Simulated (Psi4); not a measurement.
**singlet [AsH2]+: levels of theory compared**

We compute a comparison of 6 runs (B3LYP/cc-pVTZ, M06-L/cc-pVTZ, PBE0/cc-pVTZ, TPSS/cc-pVTZ, r2SCAN/cc-pVTZ, MP2/cc-pVTZ) of singlet [AsH2]+. 

The calculation is run with Psi4 1.11.

### 1 The system as given

[AsH2]+ has 3 atoms, charge +1, and is taken as a singlet. SMILES of the parent species: `[AsH2]`. The shape is that of a PBE0-D4/def2-TZVP optimisation. That shape belongs to the parent species and isn't relaxed for this state.

Bond lengths: As1–H2 1.526 Å, As1–H3 1.526 Å. Angles: H2–As1–H3 90.7°.

### 2 Energy and gradient at B3LYP/cc-pVTZ (run 1)

The input, run_ase.py:

```python
import numpy as np
from ase.calculators.psi4 import Psi4
from ase import Atoms

atoms = Atoms(['As', 'H', 'H'], positions=[
    [-0.573310, 0.327430, -0.274790],
    [0.680410, 0.795730, 0.459110],
    [-0.107090, -1.123160, -0.184320],
])
calc = Psi4(atoms=atoms, method='b3lyp', basis='cc-pVTZ', memory='2200MB', num_threads=1, charge=1, multiplicity=1, label='calc')
calc.psi4.set_options({'puream': True, 'e_convergence': 1e-09, 'd_convergence': 1e-08, 'scf_type': 'pk', 'dft_radial_points': 99, 'dft_spherical_points': 590})
atoms.calc = calc

forces = atoms.get_forces()
print(f'energy: {atoms.get_potential_energy():.6f} eV')
print('forces / eV A^-1')
print(np.round(forces, 5))
```

Command:

```bash
$ python run_ase.py
```

calc.dat:

```text
[...]
  Running in c1 symmetry.
[...]
  Nuclear repulsion =   23.125517239658080
[...]
  Multiplicity = 1
[...]
  Nalpha       = 17
  Nbeta        = 17
[...]
    Number of basis functions: 71
[...]
   @RKS iter   1: -2236.06551834895981   -2.15665e+00   2.58802e-02 ADIIS/DIIS
[...]
   @RKS iter   8: -2236.77690789225426   -3.91083e-11   8.56261e-09 DIIS
[...]
    Orbital Energies [Eh]
    ---------------------
    Doubly Occupied:
       1A   -426.221301     2A    -54.201748     3A    -48.492784
       4A    -48.487423     5A    -48.486428     6A     -7.348863
       7A     -5.417056     8A     -5.399508     9A     -5.396049
      10A     -2.003573    11A     -1.999237    12A     -1.996431
      13A     -1.983926    14A     -1.982183    15A     -0.927117
      16A     -0.653825    17A     -0.593178
[...]
  @RKS Final Energy: -2236.77690789225426
   => Energetics <=
    Nuclear Repulsion Energy =             23.1255172396580804
    One-Electron Energy =               -3149.4542970500724550
    Two-Electron Energy =                 956.7216152273989564
    DFT Exchange-Correlation Energy =     -67.1697433092391663
    Empirical Dispersion Energy =           0.0000000000000000
    VV10 Nonlocal Energy =                  0.0000000000000000
    Total Energy =                      -2236.7769078922542576
[...]
 Multipole Moments:
 ------------------------------------------------------------------------------------
     Multipole            Electronic (a.u.)      Nuclear  (a.u.)        Total (a.u.)
 ------------------------------------------------------------------------------------
 L = 1.  Multiply by 2.5417464519 to convert [e a0] to [Debye]
 Dipole X            :         -1.4419581            1.7600699            0.3181118
 Dipole Y            :          0.8235313           -1.0052089           -0.1816776
 Dipole Z            :         -0.6911326            0.8436043            0.1524717
 Magnitude           :                                                    0.3967991
[...]
  -Total Gradient:
     Atom            X                  Y                   Z
    ------   -----------------  -----------------  -----------------
       1        0.002309354723    -0.001316273145     0.001107174172
       2       -0.001817543691    -0.000954300697    -0.001094874765
       3       -0.000491726446     0.002270525767    -0.000012258839
[...]
```

On the terminal:

```text
energy: -60865.799891 eV
forces / eV A^-1
[[-0.11875  0.06769 -0.05693]
 [ 0.09346  0.04907  0.0563 ]
 [ 0.02529 -0.11676  0.00063]]
```

It took 1.9 min on 1 thread of Intel Xeon at 2.50GHz (Skylake/Cascade Lake), shared host; peak memory 1.4 GiB.

### 3 Energy and gradient at M06-L/cc-pVTZ (run 2)

The input, input.dat:

```
memory 2.2 GB

molecule system {
  1 1
  As    -0.573310     0.327430    -0.274790
  H      0.680410     0.795730     0.459110
  H     -0.107090    -1.123160    -0.184320
  symmetry c1
  no_reorient
  no_com
}

set reference rks
set puream true
set e_convergence 1e-09
set d_convergence 1e-08
set scf_type pk
set dft_radial_points 99
set dft_spherical_points 590

E, wfn = gradient("m06-l/cc-pVTZ", return_wfn=True)
```

Command:

```bash
$ psi4 -i input.dat -o output.dat -n 1
```

output.dat:

```text
[...]
  Running in c1 symmetry.
[...]
  Nuclear repulsion =   23.125517239658080
[...]
  Multiplicity = 1
[...]
  Nalpha       = 17
  Nbeta        = 17
[...]
    Number of basis functions: 71
[...]
   @RKS iter   1: -2235.95134893792829   -2.07371e+00   2.62287e-02 ADIIS/DIIS
[...]
   @RKS iter   9: -2236.67495803951897   -1.40517e-10   7.38681e-09 DIIS
[...]
    Orbital Energies [Eh]
    ---------------------
    Doubly Occupied:
       1A   -425.526152     2A    -54.081342     3A    -48.268136
       4A    -48.262431     5A    -48.261360     6A     -7.343868
       7A     -5.362126     8A     -5.342415     9A     -5.338425
      10A     -1.910391    11A     -1.906428    12A     -1.903542
      13A     -1.889604    14A     -1.888879    15A     -0.880489
      16A     -0.620254    17A     -0.557715
[...]
  @RKS Final Energy: -2236.67495803951897
   => Energetics <=
    Nuclear Repulsion Energy =             23.1255172396580804
    One-Electron Energy =               -3149.9949456239692154
    Two-Electron Energy =                 973.6754949658860596
    DFT Exchange-Correlation Energy =     -83.4810246210938658
    Empirical Dispersion Energy =           0.0000000000000000
    VV10 Nonlocal Energy =                  0.0000000000000000
    Total Energy =                      -2236.6749580395189696
[...]
 Multipole Moments:
 ------------------------------------------------------------------------------------
     Multipole            Electronic (a.u.)      Nuclear  (a.u.)        Total (a.u.)
 ------------------------------------------------------------------------------------
 L = 1.  Multiply by 2.5417464519 to convert [e a0] to [Debye]
 Dipole X            :         33.9108255          -34.6687454           -0.7579199
 Dipole Y            :        -19.3672286           19.8000968            0.4328683
 Dipole Z            :         16.2536160          -16.6168909           -0.3632750
 Magnitude           :                                                    0.9454027
[...]
  -Total Gradient:
     Atom            X                  Y                   Z
    ------   -----------------  -----------------  -----------------
       1        0.000859879770    -0.000488405464     0.000412443610
       2       -0.000691285825    -0.000252369828    -0.000404007103
       3       -0.000259879753     0.000792943755    -0.000052186171
[...]
```

Run time: 2.4 min. Hardware: 1 thread of Intel Xeon at 2.50GHz (Skylake/Cascade Lake), shared host; peak memory 1.9 GiB.

### 4 A single-point energy at PBE0/cc-pVTZ (run 3)

The input, calc.py:

```python
import psi4

psi4.set_memory(2200000000)
psi4.set_num_threads(1)
psi4.set_output_file('psi4.out', False)

m = psi4.geometry("""
1 1
As    -0.573310     0.327430    -0.274790
H      0.680410     0.795730     0.459110
H     -0.107090    -1.123160    -0.184320
symmetry c1
""")

options = {'basis': 'cc-pVTZ', 'puream': True, 'e_convergence': 1e-09, 'd_convergence': 1e-08, 'scf_type': 'pk', 'dft_radial_points': 99, 'dft_spherical_points': 590}
psi4.set_options(options)

e, wfn = psi4.energy("pbe0", return_wfn=True)
psi4.oeprop(wfn, "WIBERG_LOWDIN_INDICES", "MULLIKEN_CHARGES", "DIPOLE", title="PBE0")
print('E =', round(e, 9))
```

Command:

```bash
$ python calc.py
```

psi4.out:

```text
[...]
  Running in c1 symmetry.
[...]
  Nuclear repulsion =   23.125517239658073
[...]
  Multiplicity = 1
[...]
  Nalpha       = 17
  Nbeta        = 17
[...]
    Number of basis functions: 71
[...]
   @RKS iter   1: -2235.76294709155081   -2.22289e+00   2.55351e-02 ADIIS/DIIS
[...]
   @RKS iter   8: -2236.45351102746872   -3.63798e-11   8.72841e-09 DIIS
[...]
    Orbital Energies [Eh]
    ---------------------
    Doubly Occupied:
       1A   -426.593474     2A    -54.341916     3A    -48.591860
       4A    -48.586556     5A    -48.585575     6A     -7.421017
       7A     -5.471752     8A     -5.454028     9A     -5.450517
      10A     -2.030954    11A     -2.026555    12A     -2.023654
      13A     -2.010722    14A     -2.008975    15A     -0.937751
      16A     -0.662289    17A     -0.599455
[...]
  @RKS Final Energy: -2236.45351102746872
   => Energetics <=
    Nuclear Repulsion Energy =             23.1255172396580733
    One-Electron Energy =               -3149.7009953425945241
    Two-Electron Energy =                 952.8879888776756388
    DFT Exchange-Correlation Energy =     -62.7660218022084777
    Empirical Dispersion Energy =           0.0000000000000000
    VV10 Nonlocal Energy =                  0.0000000000000000
    Total Energy =                      -2236.4535110274691760
[...]
 Multipole Moments:
 ------------------------------------------------------------------------------------
     Multipole            Electronic (a.u.)      Nuclear  (a.u.)        Total (a.u.)
 ------------------------------------------------------------------------------------
 L = 1.  Multiply by 2.5417464519 to convert [e a0] to [Debye]
 Dipole X            :         -1.5674556            1.9492763            0.3818207
 Dipole Y            :          0.8122373           -1.0100898           -0.1978525
 Dipole Z            :         -0.0000000           -0.0000000           -0.0000000
 Magnitude           :                                                    0.4300380
[...]
  Mulliken Charges: (a.u.)
   Center  Symbol    Alpha    Beta     Spin     Total
       1    AS    16.10823 16.10823  0.00000  0.78354
       2     H     0.44588  0.44588  0.00000  0.10823
       3     H     0.44588  0.44588  0.00000  0.10823
   Total alpha = 17.00000, Total beta = 17.00000, Total charge =  1.00000
  Wiberg Bond Indices using Orthogonal Lowdin Orbitals:
[...]
```

On the terminal:

```text
E = -2236.453511027
```

It took 39 s on 1 thread of Intel Xeon at 2.50GHz (Skylake/Cascade Lake), shared host; peak memory 1.4 GiB.

Runs 4 to 5 aren't shown in full; the table further down has their settings and results.

### 5 A single-point energy at MP2/cc-pVTZ (run 6)

The input, ash2.xyz:

```xyz
3
AsH2
As    -0.573310     0.327430    -0.274790
H      0.680410     0.795730     0.459110
H     -0.107090    -1.123160    -0.184320
```

The input, calc.py:

```python
import psi4

psi4.set_memory('2200 MB')
psi4.set_num_threads(1)
psi4.set_output_file('output.dat', False)

with open('ash2.xyz') as f:
    atoms = ''.join(f.readlines()[2:])
mol = psi4.geometry('1 1\n' + atoms + 'symmetry c1')

options = {'basis': 'cc-pVTZ', 'puream': True, 'e_convergence': 1e-09, 'd_convergence': 1e-08, 'scf_type': 'pk', 'num_frozen_docc': 9, 'mp2_type': 'conv'}
psi4.set_options(options)

e, wfn = psi4.energy("mp2", return_wfn=True)
print(f'total energy {e:.8f} hartree = {e * 27.211386:.5f} eV')
for k, v in sorted(psi4.core.scalar_variables().items()):
    print(f'{k:45s} {v:18.10f}')
```

Command:

```bash
$ python calc.py
```

output.dat:

```text
[...]
  Running in c1 symmetry.
[...]
  Nuclear repulsion =   23.125517239658073
[...]
  Multiplicity = 1
[...]
  Nalpha       = 17
  Nbeta        = 17
[...]
    Number of basis functions: 71
[...]
   @RHF iter   1: -2234.52650084199149   -3.13286e+00   2.22171e-02 DIIS/ADIIS
[...]
   @RHF iter   9: -2235.05627196147725   -2.13731e-11   8.55667e-09 DIIS
[...]
    Orbital Energies [Eh]
    ---------------------
    Doubly Occupied:
       1A   -432.928748     2A    -56.650385     3A    -50.496337
       4A    -50.493598     5A    -50.493074     6A     -8.371296
       7A     -6.230232     8A     -6.219744     9A     -6.216919
      10A     -2.465518    11A     -2.461187    12A     -2.457649
      13A     -2.446850    14A     -2.443822    15A     -1.095977
      16A     -0.779608    17A     -0.697805
[...]
  @RHF Final Energy: -2235.05627196147725
   => Energetics <=
    Nuclear Repulsion Energy =             23.1255172396580733
    One-Electron Energy =               -3150.4660840130200086
    Two-Electron Energy =                 892.2842948118848199
    Total Energy =                      -2235.0562719614772504
[...]
 Multipole Moments:
 ------------------------------------------------------------------------------------
     Multipole            Electronic (a.u.)      Nuclear  (a.u.)        Total (a.u.)
 ------------------------------------------------------------------------------------
 L = 1.  Multiply by 2.5417464519 to convert [e a0] to [Debye]
 Dipole X            :         -1.5569749            1.9492763            0.3923014
 Dipole Y            :          0.8068069           -1.0100898           -0.2032828
 Dipole Z            :         -0.0000000           -0.0000000           -0.0000000
 Magnitude           :                                                    0.4418419
[...]
	SCS-MP2 Total Energy (a.u.)        : -2235.23815758803130
	SOS-MP2 Total Energy (a.u.)        : -2235.22479551822244
	SCSN-MP2 Total Energy (a.u.)       : -2235.12682369006961
[...]
	SOS-PI-MP2 Total Energy (a.u.)     : -2235.25288277768004
[...]
	MP2 Total Energy (a.u.)            : -2235.23679446819233
[...]
```

Standard output:

```text
total energy -2235.23679447 hartree = -60823.89122 eV
CURRENT CORRELATION ENERGY                         -0.1805225067
CURRENT ENERGY                                  -2235.2367944682
CURRENT REFERENCE ENERGY                        -2235.0562719615
DD SOLVATION ENERGY                                 0.0000000000
HF KINETIC ENERGY                                2235.0355603973
HF POTENTIAL ENERGY                             -4470.0918323588
HF TOTAL ENERGY                                 -2235.0562719615
HF VIRIAL RATIO                                     2.0000092668
MP2 CORRELATION ENERGY                             -0.1805225067
MP2 DOUBLES ENERGY                                 -0.1805225067
MP2 OPPOSITE-SPIN CORRELATION ENERGY               -0.1404362973
MP2 SAME-SPIN CORRELATION ENERGY                   -0.0400862094
MP2 SINGLES ENERGY                                  0.0000000000
MP2 TOTAL ENERGY                                -2235.2367944682
NUCLEAR REPULSION ENERGY                           23.1255172397
ONE-ELECTRON ENERGY                             -3150.4660840130
PCM POLARIZATION ENERGY                             0.0000000000
PE ENERGY                                           0.0000000000
SCF ITERATION ENERGY                            -2235.0562719615
SCF ITERATIONS                                      9.0000000000
SCF TOTAL ENERGY                                -2235.0562719615
SCS(N)-MP2 CORRELATION ENERGY                      -0.0705517286
SCS(N)-MP2 TOTAL ENERGY                         -2235.1268236901
SCS-MP2 CORRELATION ENERGY                         -0.1818856266
SCS-MP2 TOTAL ENERGY                            -2235.2381575880
SCS-MP2-VDW CORRELATION ENERGY                     -0.1998015652
SCS-MP2-VDW TOTAL ENERGY                        -2235.2560735267
SOS-MP2 CORRELATION ENERGY                         -0.1685235567
SOS-MP2 TOTAL ENERGY                            -2235.2247955182
SOS-PI-MP2 CORRELATION ENERGY                      -0.1966108162
SOS-PI-MP2 TOTAL ENERGY                         -2235.2528827777
TWO-ELECTRON ENERGY                               892.2842948119
```

Wall time 50 s (1 thread of Intel Xeon at 2.50GHz (Skylake/Cascade Lake), shared host); peak memory 1 GiB.

### 6 All runs side by side

```tsv
run	level	task	frozen core orbitals	energy (Eh)	HOMO energy (eV)	LUMO energy (eV)	HOMO–LUMO gap (eV)	wall time
1	B3LYP/cc-pVTZ	gradient	0	-2236.776908	-16.14	-12.43	3.71	1.9 min
2	M06-L/cc-pVTZ	gradient	0	-2236.674958	-15.18	-12.74	2.44	2.4 min
3	PBE0/cc-pVTZ	energy	0	-2236.453511	-16.31	-12.09	4.22	39 s
4	TPSS/cc-pVTZ	gradient	0	-2236.685435	-15.31	-13.06	2.25	2.5 min
5	r2SCAN/cc-pVTZ	gradient	0	-2236.711106	-15.44	-13.00	2.44	2.2 min
6	MP2/cc-pVTZ	energy	9	-2235.236794	-18.99	-8.23	10.76	50 s
```

### 7 Summary of results

| quantity | value |
| --- | --- |
| run 6: total energy | -2235.23679 Eh |
| run 6: HOMO energy (Hartree–Fock orbitals) | -18.99 eV |
| run 6: LUMO energy (Hartree–Fock orbitals) | -8.23 eV |
| run 6: HOMO–LUMO gap (Hartree–Fock orbitals) | 10.76 eV |
| run 6: correlation energy (9 core orbitals frozen) | -180.5 mEh |

Over runs 1, 2, 3, 4, 5 the HOMO–LUMO gap runs from 2.25 eV (TPSS/cc-pVTZ) to 4.22 eV (PBE0/cc-pVTZ). Totals of different functionals can't be ranked against each other. All runs together took 10 min, the longest 2.5 min.
